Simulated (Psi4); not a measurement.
# HSE06/def2-SVP (core potential) run of MoH2O4 (molybdic acid)

Aim: the vertical singlet–triplet gap of MoH2O4 (molybdic acid) at HSE06/def2-SVP (core potential), from 2 runs. 

The results are computed with Psi4 1.11.

### Step 1. The structure to begin with

MoH2O4 has 7 atoms, charge 0, and is taken as a singlet. SMILES: `[O]=[Mo](=[O])([OH])[OH]`. Geometry: relaxed at PBE0-D4/def2-TZVP. This is one conformer, not always the lowest.

Bond lengths: O1–Mo2 1.675 Å, Mo2–O3 1.675 Å, Mo2–O4 1.869 Å, Mo2–O5 1.869 Å, O4–H6 0.961 Å, O5–H7 0.961 Å. Angles: O1–Mo2–O3 109.2°, O1–Mo2–O4 108.8°, O1–Mo2–O5 110.0°, O3–Mo2–O4 110.0°, O3–Mo2–O5 108.8°, O4–Mo2–O5 110.1°, Mo2–O4–H6 123.2°, Mo2–O5–H7 123.3°.

### Step 2. Energy and forces at HSE06/def2-SVP (core potential)

Input file h2moo4.dat:

```
memory 2200 mb

molecule m {
  0 1
  O      0.052590    -1.899690    -0.237080
  Mo     0.095070    -0.287340     0.216430
  O      0.633380    -0.173900     1.799000
  O     -1.628350     0.423020     0.074620
  O      1.271080     0.657000    -0.888140
  H     -2.030050     0.970480     0.754330
  H      1.606280     0.310450    -1.719170
  symmetry c1
  no_reorient
  no_com
}

set {
  basis def2-SVP
  reference rks
  puream true
  e_convergence 1e-09
  d_convergence 1e-08
  scf_type pk
  dft_radial_points 99
  dft_spherical_points 590
}

gradient("hse06")
```

On the command line:

```
$ psi4 -n 1 h2moo4.dat h2moo4.out
```

h2moo4.out:

```text
[...]
    !!!  WARNING: ECP capability is in beta. Please check occupations closely.  !!!
[...]
  Running in c1 symmetry.
[...]
  Nuclear repulsion =  226.529775144928550
[...]
  Multiplicity = 1
[...]
  Nalpha       = 24
  Nbeta        = 24
[...]
    Number of basis functions: 97
[...]
   @RKS iter   1:  -368.78408192018537    6.95997e-02   1.69306e-02 ADIIS/DIIS
[...]
   @RKS iter  14:  -369.91680384481515   -3.79714e-11   6.75743e-09 DIIS
[...]
    Orbital Energies [Eh]
    ---------------------
    Doubly Occupied:
       1A    -19.239535     2A    -19.239524     3A    -19.228621
       4A    -19.228619     5A     -2.716387     6A     -1.721153
       7A     -1.711859     8A     -1.701934     9A     -1.012318
      10A     -1.006260    11A     -0.928169    12A     -0.917855
      13A     -0.547024    14A     -0.543017    15A     -0.445441
      16A     -0.443417    17A     -0.433772    18A     -0.416022
      19A     -0.392259    20A     -0.358306    21A     -0.358086
      22A     -0.343960    23A     -0.338833    24A     -0.321064
[...]
  @RKS Final Energy:  -369.91680384481515
   => Energetics <=
    Nuclear Repulsion Energy =            226.5297751449285499
    One-Electron Energy =                -981.9183006956384361
    Two-Electron Energy =                 418.6153940923052232
    DFT Exchange-Correlation Energy =     -33.1436723864104792
    Empirical Dispersion Energy =           0.0000000000000000
    VV10 Nonlocal Energy =                  0.0000000000000000
    Total Energy =                       -369.9168038448151492
[...]
 Multipole Moments:
 ------------------------------------------------------------------------------------
     Multipole            Electronic (a.u.)      Nuclear  (a.u.)        Total (a.u.)
 ------------------------------------------------------------------------------------
 L = 1.  Multiply by 2.5417464519 to convert [e a0] to [Debye]
 Dipole X            :         -6.9420416            6.6836023           -0.2584394
 Dipole Y            :         20.9831796          -20.2019093            0.7812704
 Dipole Z            :        -15.8053160           15.2167929           -0.5885231
 Magnitude           :                                                    1.0116985
[...]
  -Total Gradient:
     Atom            X                  Y                   Z
    ------   -----------------  -----------------  -----------------
       1       -0.000234684602    -0.000256341090    -0.000036042183
       2       -0.000013093892     0.000050702106    -0.000048017453
       3        0.000295287903     0.000076436437     0.000180465058
       4       -0.002777935337     0.002536502639     0.002264105320
       5        0.002086061125    -0.000454647541    -0.003839538896
       6        0.002796560183    -0.002834127867    -0.002815284061
       7       -0.002152477706     0.000882698631     0.004293610671
[...]
```

It took 41 s on 1 thread of Intel Xeon 6975P-C (Granite Rapids), shared host; peak memory 1.3 GiB.

### Step 3. The triplet at the same level

Input file h2moo4.py:

```python
import psi4

psi4.set_memory(2200000000)
psi4.set_num_threads(1)
psi4.set_output_file('run.log', False)

m = psi4.geometry("""
0 3
O      0.09938070    -3.58989382    -0.44801627
Mo     0.17965626    -0.54299390     0.40899343
O      1.19691473    -0.32862337     3.39961730
O     -3.07713554     0.79939195     0.14101136
O      2.40199308     1.24155006    -1.67834136
H     -3.83623852     1.83394141     1.42547711
H      3.03542928     0.58666548    -3.24876046
units au
symmetry c1
""")

psi4.set_options({
    'reference': 'uks',
    'puream': True,
    'e_convergence': 1e-09,
    'd_convergence': 1e-08,
    'scf_type': 'pk',
    'dft_radial_points': 99,
    'dft_spherical_points': 590,
    'maxiter': 100,
})

result, w = psi4.gradient('hse06/def2-SVP', return_wfn=True)
psi4.oeprop(w, 'WIBERG_LOWDIN_INDICES', 'MULLIKEN_CHARGES', 'DIPOLE', title='HSE06')
print('gradient / Eh bohr^-1')
print(result.np.round(6))
print(f'energy = {w.energy():.10f} Eh')
for k, v in sorted(psi4.core.scalar_variables().items()):
    print(f'{k:45s} {v:18.10f}')
```

On the command line:

```
$ python h2moo4.py
```

run.log (excerpt; [...] marks lines left out):

```text
[...]
  Running in c1 symmetry.
[...]
  Nuclear repulsion =  226.529775216206133
[...]
  Multiplicity = 3
[...]
  Nalpha       = 25
  Nbeta        = 23
[...]
    Number of basis functions: 97
[...]
   @UKS iter   1:  -369.05808567186659   -1.93632e-01   1.34923e-02 ADIIS/DIIS
[...]
   @UKS iter  26:  -369.76032265490551   -7.30438e-11   7.54145e-09 DIIS
[...]
   @S^2 Observed:                2.035733233E+00
[...]
  @UKS Final Energy:  -369.76032265490551
   => Energetics <=
    Nuclear Repulsion Energy =            226.5297752162061329
    One-Electron Energy =                -982.2376815420159346
    Two-Electron Energy =                 419.1646238339704382
    DFT Exchange-Correlation Energy =     -33.2170401630662155
    Empirical Dispersion Energy =           0.0000000000000000
    VV10 Nonlocal Energy =                  0.0000000000000000
    Total Energy =                       -369.7603226549055080
[...]
  -Total Gradient:
     Atom            X                  Y                   Z
    ------   -----------------  -----------------  -----------------
       1        0.004353356758     0.108881148012     0.015028383393
       2        0.034021175172    -0.102825021313     0.077464557306
       3       -0.042279407004     0.005764411363    -0.101393258681
       4        0.008128565905     0.000034162843     0.011816659161
       5       -0.003570204260    -0.013826065507    -0.001439339242
       6        0.001789711256    -0.001682999058    -0.005196302193
       7       -0.002438780302     0.003641392012     0.003729267949
[...]
 Multipole Moments:
 ------------------------------------------------------------------------------------
     Multipole            Electronic (a.u.)      Nuclear  (a.u.)        Total (a.u.)
 ------------------------------------------------------------------------------------
[...]
  Mulliken Charges: (a.u.)
   Center  Symbol    Alpha    Beta     Spin     Total
       1     O     4.50353  3.78803  0.71550 -0.29156
       2    MO     6.74053  6.19242  0.54811  1.06704
       3     O     4.50356  3.78800  0.71556 -0.29155
       4     O     4.22877  4.23270 -0.00393 -0.46146
       5     O     4.22877  4.23269 -0.00392 -0.46146
       6     H     0.39742  0.38308  0.01434  0.21950
       7     H     0.39742  0.38308  0.01434  0.21950
   Total alpha = 25.00000, Total beta = 23.00000, Total charge = -0.00000
  Wiberg Bond Indices using Orthogonal Lowdin Orbitals:
[...]
```

On the terminal:

```text
gradient / Eh bohr^-1
[[ 4.35300e-03  1.08881e-01  1.50280e-02]
 [ 3.40210e-02 -1.02825e-01  7.74650e-02]
 [-4.22790e-02  5.76400e-03 -1.01393e-01]
 [ 8.12900e-03  3.40000e-05  1.18170e-02]
 [-3.57000e-03 -1.38260e-02 -1.43900e-03]
 [ 1.79000e-03 -1.68300e-03 -5.19600e-03]
 [-2.43900e-03  3.64100e-03  3.72900e-03]]
energy = -369.7603226549 Eh
CURRENT ENERGY                                   -369.7603226549
CURRENT REFERENCE ENERGY                         -369.7603226549
DD SOLVATION ENERGY                                 0.0000000000
DFT FUNCTIONAL TOTAL ENERGY                      -369.7603226549
DFT TOTAL ENERGY                                 -369.7603226549
DFT VV10 ENERGY                                     0.0000000000
DFT XC ENERGY                                     -33.2170401631
GRID ELECTRONS ALPHA                               24.9999995171
GRID ELECTRONS BETA                                22.9999996679
GRID ELECTRONS TOTAL                               47.9999991850
NUCLEAR REPULSION ENERGY                          226.5297752162
ONE-ELECTRON ENERGY                              -982.2376815420
PCM POLARIZATION ENERGY                             0.0000000000
PE ENERGY                                           0.0000000000
SCF ITERATION ENERGY                             -369.7603226549
SCF ITERATIONS                                     26.0000000000
SCF TOTAL ENERGY                                 -369.7603226549
TWO-ELECTRON ENERGY                               419.1646238340
XC GRID RADIAL POINTS                              99.0000000000
XC GRID SPHERICAL POINTS                          590.0000000000
XC GRID TOTAL POINTS                           392434.0000000000
```

Wall time 69 s (1 thread of Intel Xeon 6975P-C (Granite Rapids), shared host); peak memory 1.3 GiB.

### Step 4. Outcome

At HSE06/def2-SVP (core potential):

| quantity | value |
| --- | --- |
| singlet: total energy | -369.91680 Eh |
| singlet: dipole moment | 2.57 D |
| singlet: HOMO energy | -8.74 eV |
| singlet: LUMO energy | -2.53 eV |
| singlet: HOMO–LUMO gap | 6.21 eV |
| singlet: largest force on an atom | 0.251 eV/Å |
| triplet: total energy | -369.76032 Eh |
| triplet: dipole moment | 1.10 D |
| triplet: HOMO energy (highest over α and β) | -4.21 eV |
| triplet: ⟨S²⟩ | 2.036 |
| triplet: largest force on an atom | 6.847 eV/Å |
| vertical energy of the triplet above the singlet | 4.258 eV |

What this shows: At this shape the triplet lies 4.26 eV (411 kJ/mol) above the singlet. The largest force (singlet) is 0.25 eV/Å: the shape isn't a stationary point for this species at this level.
